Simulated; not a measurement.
# Manganese, hcp under PBE: ground state and equation of state

The plan for manganese in the hcp structure: relax it, solve it on a dense k-mesh, switch on spin-orbit coupling, then scale the cell to 7 volumes from 88 to 112 % of the relaxed one and try a fit of the equation of state. The start is antiferromagnetic (alternate layers). The k-meshes are 14×14×8 for the relaxation; 24×24×13 for the dense run; 14×14×8 for spin-orbit coupling; 16×16×9 for the volumes.

Method: DFT PBE, plane waves (420 eV) with PAW, scalar-relativistic.

## (1) The structure to begin with

The structure is hexagonal, space group P6_3/mmc (No. 194). The conventional cell has a = 2.552 Å, b = 2.552 Å, c = 4.167 Å, α = 90.00°, β = 90.00°, γ = 120.00°. Mn (site symmetry -6m2) is surrounded by 12 Mn at 2.55 Å.

Coordinates:

```xyz
2
Lattice="2.5518 0.0000 0.0000 -1.2759 2.2099 0.0000 0.0000 0.0000 4.1671" Properties=species:S:1:pos:R:3 pbc="T T T"
Mn    0.0000    1.4733    1.0418
Mn    1.2759    0.7366    3.1253
```

Starting moments (μB): +3, -3.

## (2) Relaxation of the cell

The input, input.yaml:

```yaml
crystal:
  lattice:
    - [2.5517868831, 0.0, 0.0]
    - [-1.2758934415, 2.2099122658, 0.0]
    - [0.0, 0.0, 4.1670679801]
  atoms:
    - { symbol: Mn, position: [0.3333333333, 0.6666666667, 0.25], spin: 3.0 }
    - { symbol: Mn, position: [0.6666666667, 0.3333333333, 0.75], spin: -3.0 }
hamiltonian:
  xc: pbe
  pseudopotentials:
    kind: paw
    paw:
      Mn: "pseudopotentials/Mn.paw"
basis:
  ecutwfc: 420
  fft_grid_basis: typed
kpoints:
  mp_grid: { grid: [14, 14, 8], shift: [0, 0, 0] }
magnetization:
  spin_polarized: true
scf:
  occupations: { method: fermi_dirac, width: 0.05 }
relax:
  max_steps: 60
  f_tol: 0.01
  cell: {}
```

Run with:

```console
$ dft run input.yaml --threads 1 --pin off --max-ram 3584MiB --backend cpu --events-out ev --progress --plain --runs-dir out
```

The log of the run:

```text
Engine: dft, x86_64-unknown-linux-gnu
Pseudopotentials: kind: paw
Pseudopotential: Mn, paw, valence charge 15, recommended cutoff 420 eV (normal), <dir>
Functional definition: PBE
  parameter kappa = 0.804
  parameter beta = 0.06672455060314922
  exchange = pbe_x(kappa = kappa, mu = beta*pi^2/3)
  correlation = pbe_c(beta = beta)
Crystal: 2 atoms, lattice volume = 23.499 Å³
Basis set: ecut = 420 eV, 463 PW (Γ), exchange–correlation on 36×36×60 points (8 copies of the dense FFT grid, shifted against one another)
Bands: 22, of which v1, the nominal top of the filled ones, is band 15 counted from 1 (14 counted from 0)
Symmetry: 12 space group operations
Space group: P-6m2 (ITA 187), of the structure as read, at distance tolerance 2.9e-5 Å
Magnetic group: BNS 194.267 (UNI 1497), of the structure as read, at distance tolerance 2.9e-5 Å
k-points: 120 of 1568 (time reversal used)
Non-local potential: Mn, projectors of the file, l = 0: 3, l = 1: 2, l = 2: 3, l = 3: 1
PAW form: soft (Blöchl's): semilocal exchange-correlation on the pseudo side does not see the compensation charge
PAW one-centre angular grid: Mn, 590 points (default); XC on 64 Gauss nodes
Initial density: superposition of atomic densities (chi_scale 0.1, normalization cell)
Starting moments: Σ|m| = 6 μB on 2 of 2 sites
Starting magnetic order: antiferromagnet; an inversion exchanges its spin sublattices: spin-degenerate at every k-point
Initial wavefunctions: pseudopotential atomic-orbital guess
Functional: x = pbe(κ = 0.804, μ = 0.2195149727645171), c = pbe(β = 0.06672455060314922)
SCF iter   1: F=—  HF=-7797.180596 eV  |F-HF|=—  |Δ(HF+E_count)|=         —  Δρ=8.33e-2 (↑8.33e-2 ↓8.33e-2)  dr2=2.94e0  dr2_m=5.97e-1  M=-0.000 μB ∫|m|=4.800 μB  β_m=0.30  ethr=3.10e-3  ⟨swp⟩=3.8  Hψ=18882  notcnv=0  defer=1
Mixer restart at iter 1: flushing history
preconditioner: auto → none  [metal: Δε(μ)=0.012 eV  Ē_g=7.670 eV  σ=0.050 eV  W_gap=0.06  n_scr=2 (ndim 8)  ℏωp=28.7 eV  f_vac=0.000  D(μ)=4.05/eV (n_scr^D=66)  sad-step TF]
SCF iter   2: F=—  HF=-7796.065470 eV  |F-HF|=—  |Δ(HF+E_count)|=    1.12e0  Δρ=3.72e-2 (↑3.72e-2 ↓3.72e-2)  dr2=4.17e-1  dr2_m=1.86e-1  M=0.000 μB ∫|m|=4.873 μB  β_m=0.40  ethr=3.10e-3  ⟨swp⟩=3.2  Hψ=10452  notcnv=0  defer=372
SCF iter   3: F=—  HF=-7796.595307 eV  |F-HF|=—  |Δ(HF+E_count)|=   5.30e-1  Δρ=1.95e-2 (↑1.95e-2 ↓1.95e-2)  dr2=1.31e-2  dr2_m=7.24e-2  M=0.000 μB ∫|m|=4.753 μB  β_m=0.70  ethr=1.39e-3  ⟨swp⟩=2.5  Hψ=7486  notcnv=0  defer=372
SCF iter   4: F=—  HF=-7798.081415 eV  |F-HF|=—  |Δ(HF+E_count)|=         —  Δρ=1.32e-1 (↑1.32e-1 ↓1.32e-1)  dr2=1.68e-1  dr2_m=3.69e0  M=0.000 μB ∫|m|=2.377 μB  β_m=1.00  ethr=4.38e-5  ⟨swp⟩=3.0  Hψ=11804  notcnv=0  defer=322
Mixer restart at iter 4: flushing history
SCF iter   5: F=—  HF=-7798.052268 eV  |F-HF|=—  |Δ(HF+E_count)|=         —  Δρ=7.65e-2 (↑7.64e-2 ↓7.65e-2)  dr2=1.82e0  dr2_m=6.35e-1  M=0.000 μB ∫|m|=3.302 μB  β_m=0.70  ethr=1.67e-4  ⟨swp⟩=4.2  Hψ=14303  notcnv=0  defer=320
Mixer restart at iter 5: flushing history
SCF iter   6: F=—  HF=-7799.081710 eV  |F-HF|=—  |Δ(HF+E_count)|=    1.03e0  Δρ=1.16e-1 (↑1.15e-1 ↓1.16e-1)  dr2=4.06e0  dr2_m=1.45e0  M=0.000 μB ∫|m|=1.601 μB  β_m=0.49  ethr=1.67e-4  ⟨swp⟩=4.2  Hψ=16261  notcnv=0  defer=218  recentre
SCF iter   7: F=—  HF=-7797.470863 eV  |F-HF|=—  |Δ(HF+E_count)|=    1.61e0  Δρ=9.18e-3 (↑9.18e-3 ↓9.00e-3)  dr2=4.56e-4  dr2_m=1.76e-2  M=-0.000 μB ∫|m|=2.472 μB  β_m=0.74  ethr=1.67e-4  ⟨swp⟩=4.3  Hψ=14892  notcnv=0  defer=272
SCF iter   8: F=—  HF=-7797.473768 eV  |F-HF|=—  |Δ(HF+E_count)|=   2.90e-3  Δρ=9.60e-3 (↑9.60e-3 ↓9.56e-3)  dr2=2.17e-4  dr2_m=1.96e-2  M=-0.000 μB ∫|m|=2.437 μB  β_m=0.74  ethr=1.52e-6  ⟨swp⟩=2.4  Hψ=9095  notcnv=0  defer=244
SCF iter   9: F=—  HF=-7797.475537 eV  |F-HF|=—  |Δ(HF+E_count)|=   1.77e-3  Δρ=1.03e-2 (↑1.03e-2 ↓7.94e-3)  dr2=3.37e-3  dr2_m=1.71e-2  M=-0.004 μB ∫|m|=2.362 μB  β_m=0.63  ethr=7.24e-7  ⟨swp⟩=2.0  Hψ=9954  notcnv=0  defer=270
SCF iter  10: F=—  HF=-7797.474932 eV  |F-HF|=—  |Δ(HF+E_count)|=   6.05e-4  Δρ=9.06e-3 (↑7.12e-3 ↓9.06e-3)  dr2=2.34e-3  dr2_m=1.36e-2  M=0.003 μB ∫|m|=2.355 μB  β_m=0.48  ethr=7.24e-7  ⟨swp⟩=2.0  Hψ=10129  notcnv=0  defer=258
SCF iter  11: F=—  HF=-7797.473363 eV  |F-HF|=—  |Δ(HF+E_count)|=   1.57e-3  Δρ=4.09e-3 (↑4.09e-3 ↓4.04e-3)  dr2=2.65e-4  dr2_m=3.43e-3  M=-0.000 μB ∫|m|=2.309 μB  β_m=0.40  ethr=7.24e-7  ⟨swp⟩=2.0  Hψ=9475  notcnv=0  defer=270
SCF iter  12: F=—  HF=-7797.473100 eV  |F-HF|=—  |Δ(HF+E_count)|=   2.62e-4  Δρ=7.84e-4 (↑7.84e-4 ↓7.48e-4)  dr2=1.43e-5  dr2_m=1.18e-4  M=-0.000 μB ∫|m|=2.273 μB  β_m=0.70  ethr=7.24e-7  ⟨swp⟩=2.0  Hψ=8883  notcnv=0  defer=272
SCF iter  13: F=—  HF=-7797.473201 eV  |F-HF|=—  |Δ(HF+E_count)|=   1.01e-4  Δρ=4.61e-4 (↑4.61e-4 ↓4.30e-4)  dr2=5.67e-6  dr2_m=4.07e-5  M=-0.000 μB ∫|m|=2.267 μB  β_m=0.85  ethr=4.77e-8  ⟨swp⟩=2.0  Hψ=8750  notcnv=0  defer=272
SCF iter  14: F=—  HF=-7797.473207 eV  |F-HF|=—  |Δ(HF+E_count)|=   5.87e-6  Δρ=1.28e-5 (↑1.17e-5 ↓1.28e-5)  dr2=4.95e-8  dr2_m=1.09e-8  M=-0.000 μB ∫|m|=2.262 μB  β_m=0.92  ethr=1.89e-8  ⟨swp⟩=2.0  Hψ=8741  notcnv=0  defer=272
SCF iter  15: F=—  HF=-7797.473207 eV  |F-HF|=—  |Δ(HF+E_count)|=   1.13e-7  Δρ=5.97e-6 (↑4.15e-6 ↓5.97e-6)  dr2=1.67e-8  dr2_m=1.68e-9  M=-0.000 μB ∫|m|=2.262 μB  β_m=0.96  ethr=1.65e-10  ⟨swp⟩=2.2  Hψ=8234  notcnv=0  defer=272
SCF iter  16: F=-7797.473207 eV  HF=-7797.473207 eV  |F-HF|=1.59e-9  |Δ(HF+E_count)|=   7.13e-9  Δρ=1.68e-6 (↑1.68e-6 ↓1.29e-6)  dr2=1.89e-9  dr2_m=1.06e-10  M=-0.000 μB ∫|m|=2.262 μB  ethr=5.58e-11  ⟨swp⟩=2.0  Hψ=15423  notcnv=0
SCF 1 converged in 16 iterations: F = -7797.473207 eV  dr2 = 1.89e-9
relax step   1: F+E_penalty+E_count = -7797.47320707 eV  Δ(F+E_penalty+E_count) = +0.000e0 eV  max|allowed force component| = 4.192e-17 eV/Å  Δτ_max = 0.0000 Å  P = -15.702 GPa  Ω = 23.499 Å³  (16 SCF iters, dr2 threshold 1.00e-7 eV, accepted)
[... 21 lines left out ...]
relax step   2: F+E_penalty+E_count = -7797.56574078 eV  Δ(F+E_penalty+E_count) = -9.253e-2 eV  max|allowed force component| = 1.330e-17 eV/Å  Δτ_max = 0.0000 Å  P = -7.370 GPa  Ω = 22.261 Å³  energy of the carried Pulay correction = +3.387e-4 eV  (12 SCF iters, dr2 threshold 2.00e-7 eV, accepted)
[... 24 lines left out ...]
relax step   3: F+E_penalty+E_count = -7797.58326969 eV  Δ(F+E_penalty+E_count) = -1.753e-2 eV  max|allowed force component| = 1.966e-17 eV/Å  Δτ_max = 0.0000 Å  P = +2.527 GPa  Ω = 21.244 Å³  energy of the carried Pulay correction = +6.308e-4 eV  (16 SCF iters, dr2 threshold 2.00e-7 eV, accepted)
[... 29 lines left out ...]
relax step   4: F+E_penalty+E_count = -7797.58519448 eV  Δ(F+E_penalty+E_count) = -1.925e-3 eV  max|allowed force component| = 3.932e-17 eV/Å  Δτ_max = 0.0000 Å  P = -0.101 GPa  Ω = 21.495 Å³  energy of the carried Pulay correction = +5.574e-4 eV  (21 SCF iters, dr2 threshold 2.00e-7 eV, accepted)
[... 15 lines left out ...]
relax step   5: F+E_penalty+E_count = -7797.58520281 eV  Δ(F+E_penalty+E_count) = -8.335e-6 eV  max|allowed force component| = 4.163e-17 eV/Å  Δτ_max = 0.0000 Å  P = +0.004 GPa  Ω = 21.485 Å³  energy of the carried Pulay correction = +5.604e-4 eV  (11 SCF iters, dr2 threshold 8.84e-8 eV, accepted)
[... 17 lines left out ...]
relax step   6: F+E_penalty+E_count = -7797.58457411 eV  Δ(F+E_penalty+E_count) = +6.287e-4 eV  max|allowed force component| = 4.163e-17 eV/Å  Δτ_max = 0.0000 Å  P = +0.021 GPa  Ω = 21.485 Å³  stress off target by 2.69e-2 GPa  SCF on the basis re-selected at this cell (its energy is not comparable with the rows above)  (12 SCF iters)
basis re-selected at this cell: Δ(F+E_penalty+E_count) = +6.287e-4 eV, ΔP = +0.018 GPa vs the last step (what re-selecting the basis moved, of the pressure what is left beyond the Pulay correction that the steps carried, after the strain that the cell walked since its last selection, with what the two solves' SCF thresholds leave and, on support functions, any second-order correction that the steps lacked; it is no measure of the basis error at this ecutwfc). The dense FFT grid was sized anew with the basis: this SCF ran on 18×18×27 points, the steps before it on 18×18×30, so part of this shift can come from that change (see relax.cell in the input reference). This SCF's stress stands 2.69e-2 GPa from its target on what of the cell is left free (relax.cell.stress_tol is 5.00e-2 GPa) and its largest allowed force component is 4.16e-17 eV/Å (relax.f_tol is 1.00e-2 eV/Å): within both
SCF converged after 12 iterations
Magnetization: 0.0000 μB (15.0000 up, 15.0000 down)
Absolute magnetization: 0.8747 μB (∫|ρ↑−ρ↓|, with the PAW one-centre terms)
Spin contamination: 0.1501 ħ² per cell (⟨S²⟩ above its minimum at these occupations)
Per-site moments (μB) at R_I (Å): [(0.4184135820144951, 1.018816511769902), (-0.4184135251770504, 1.018816511769902)]
Free energy (F): -7797.584574 eV
Harris-Foulkes:  -7797.584574 eV  (|F-HF|=9.09e-12)
Internal energy: -7797.564573 eV  (E = F + TS)
E sigma→0 (E₀):  -7797.574574 eV
Entropy (-TS):   -0.020001 eV (-10.000 meV/atom)
Fermi energy:    20.206332 eV
--- Per-component energies (eV) ---
  E_band       = -313.906252
  E_kinetic    = 617.262190
  E_local      = -3123.755323  (includes V_loc(G=0)·N_el)
  E_nonlocal   = 472.888155
  E_hartree    = 1301.137347
  E_xc         = -231.727085
  E_vxc        = -296.988034  (∫ρ·V_xc dr)
  E_paw        = -2592.558638  (= ΣΔE_a)
  E_vpaw       = -585.587955  (= ΣTr[D̂ρ^β])
  E_aug_tail   = -0.000017  (compensation charges beyond the density's cutoff)
  E_ewald      = -4240.811203
  E_smearing   = -0.020001  (= −TS)
  E_closure    = 0.000000  (closes the sum)
  Σ components = -7797.584574   (vs F -7797.584574, Δ=0.00e0)
--- Forces (eV/Å), atoms counted from 1 ---
  atom   1  Mn    -0.00000000    -0.00000000     0.00000000
  atom   2  Mn     0.00000000     0.00000000    -0.00000000
  max |Σ_I F_I| component: 5.78e-18 eV/Å
--- Stress (GPa, compression-positive) ---
        0.018612      -0.000000       0.000000
       -0.000000       0.018612       0.000000
        0.000000       0.000000       0.026873
  P = ⅓ Tr σ = 0.0214 GPa (0.214 kbar)
--- Relaxed structure (5 steps of the walk, 5 accepted, 1 SCFs on fresh bases) ---
  F+E_penalty+E_count = -7797.58457411 eV   max|allowed force component| = 4.163e-17 eV/Å   (the final SCF, on the basis selected at the relaxed cell)
  cell:  # Å, volume = 21.4850 Å³
    - [2.4836014582349253, -2.809618825960558e-11, -2.9055423359839176e-18]
    - [-1.2418007290931308, 2.15086195572157, 1.452771167963492e-18]
    - [-4.744750634668256e-18, -2.0547350266840513e-33, 4.0219932926137005]
  atoms:
    - { symbol: Mn, position: [0.3333333333333333, 0.6666666666666666, 0.25] }
    - { symbol: Mn, position: [0.6666666666666665, 0.33333333333333326, 0.7499999999999999] }
```

Wall time 2.3 min (1 thread of Intel Xeon Platinum 8259CL at 2.50GHz (Skylake/Cascade Lake), shared host); peak memory 0.56 GiB.

Step by step:

| step | energy change (meV/atom) | largest force (eV/Å) | pressure (GPa) | volume (Å³/atom) |
| --- | --- | --- | --- | --- |
| 1 | 0.00 | 0.0000 | -15.70 | 11.750 |
| 2 | -46.27 | 0.0000 | -7.37 | 11.130 |
| 3 | -55.03 | 0.0000 | 2.53 | 10.622 |
| 4 | -55.99 | 0.0000 | -0.10 | 10.748 |
| 5 | -56.00 | 0.0000 | 0.00 | 10.743 |
| 6 | -55.68 | 0.0000 | 0.02 | 10.743 |

Steps that repeat a cell are solved on a basis chosen anew, so their changes of energy are no gain of the relaxation.

Changes in the cell that was computed:

|  | before | after | change |
| --- | --- | --- | --- |
| a (Å) | 2.552 | 2.484 | -2.7 % |
| b (Å) | 2.552 | 2.484 | -2.7 % |
| c (Å) | 4.167 | 4.022 | -3.5 % |
| volume (Å³/atom) | 11.750 | 10.743 | -8.6 % |
| shortest distance (Å) | 2.552 | 2.470 | -3.2 % |
| space group (spins left aside) | P6_3/mmc | P6_3/mmc | same |

(Part 1 of 3 ends here.)
